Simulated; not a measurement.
**TlI3: a trial structure relaxed**

Where does TlI3 go from the start given, A15 type (Pm-3n, No. 223)?

Program: an electronic-structure code. Level of theory: DFT r2SCAN, scalar-relativistic, plane waves, PAW. These are calculated values, not measurements.

1 further run of the same task is left out (it didn't finish).

### Step 1. The starting structure

Symmetry: Pm-3n, No. 223, cubic system. Conventional cell: a = 6.978 Å, b = 6.978 Å, c = 6.978 Å, α = 90.00°, β = 90.00°, γ = 90.00°. Tl (site symmetry m-3) is surrounded by 12 I at 3.90 Å. Around I (site symmetry -4m2) lie 2 I at 3.49 Å and 4 Tl at 3.90 Å.

As a file:

```
CELL_PARAMETERS angstrom
6.97753 0.00000 0.00000
0.00000 6.97753 0.00000
0.00000 0.00000 6.97753
ATOMIC_POSITIONS crystal
Tl 0.00000 0.00000 0.00000
Tl 0.50000 0.50000 0.50000
I 0.00000 0.50000 0.25000
I 0.00000 0.50000 0.75000
I 0.25000 0.00000 0.50000
I 0.75000 0.00000 0.50000
I 0.50000 0.75000 0.00000
I 0.50000 0.25000 0.00000
```

### Step 2. Quick check of gap, pressure and forces

input.yaml

```yaml
crystal:
  lattice:
    - [6.9775335624, 0.0, 0.0]
    - [0.0, 6.9775335624, 0.0]
    - [0.0, 0.0, 6.9775335624]
  atoms:
    - { symbol: Tl, position: [0.0, 0.0, 0.0] }
    - { symbol: Tl, position: [0.5, 0.5, 0.5] }
    - { symbol: I, position: [0.0, 0.5, 0.25] }
    - { symbol: I, position: [0.0, 0.5, 0.75] }
    - { symbol: I, position: [0.25, 0.0, 0.5] }
    - { symbol: I, position: [0.75, 0.0, 0.5] }
    - { symbol: I, position: [0.5, 0.75, 0.0] }
    - { symbol: I, position: [0.5, 0.25, 0.0] }
basis:
  ecutwfc: 500
kpoints:
  mp_grid: { grid: [4, 4, 4] }
hamiltonian:
  xc: r2scan
scf:
  occupations: { method: gaussian, width: 0.1 }
  lower_state_search: "off"
output:
  forces: true
  stress: true
  eigenvalues: true
```

The run is started by

```console
$ dft run input.yaml --threads 1 --pin off --max-ram 2560MiB --backend cpu --events-out ev --progress --plain --runs-dir out
```

The log of the run, cut to the lines that bear on the results:

```text
[...]
SCF converged after 7 iterations
Free energy (F): -68087.029971 eV
[...]
E sigma→0 (E₀):  -68087.003728 eV
Entropy (-TS):   -0.052486 eV (-6.561 meV/atom)
Fermi energy:    4.519647 eV
[...]
--- Forces (eV/Å), atoms counted from 1 ---
  atom   1  Tl     0.00000000     0.00000000     0.00000000
  atom   2  Tl     0.00000000    -0.00000000     0.00000000
  atom   3  I      0.00000000     0.00000000    -0.00000000
  atom   4  I      0.00000000     0.00000000     0.00000000
  atom   5  I     -0.00000000     0.00000000     0.00000000
  atom   6  I      0.00000000    -0.00000000     0.00000000
  atom   7  I     -0.00000000     0.00000000     0.00000000
  atom   8  I      0.00000000     0.00000000     0.00000000
[...]
--- Stress (GPa, compression-positive) ---
       -2.334394       0.000000       0.000000
        0.000000      -2.334394       0.000000
        0.000000      -0.000000      -2.334394
  P = ⅓ Tr σ = -2.3344 GPa (-23.344 kbar)
--- Band table (eV; the first three rows and the last of 10) ---
[...]
```

Run time: 38 s. Hardware: 1 thread of Arm Neoverse V2, shared host; peak memory 1.3 GiB.

From the probe: pressure -2.3 GPa, largest force 0.00 eV/Å, gap on this mesh none (metal). By this gap the next run takes a mesh of 6×6×6.

(Part 1 of 3 ends here.)
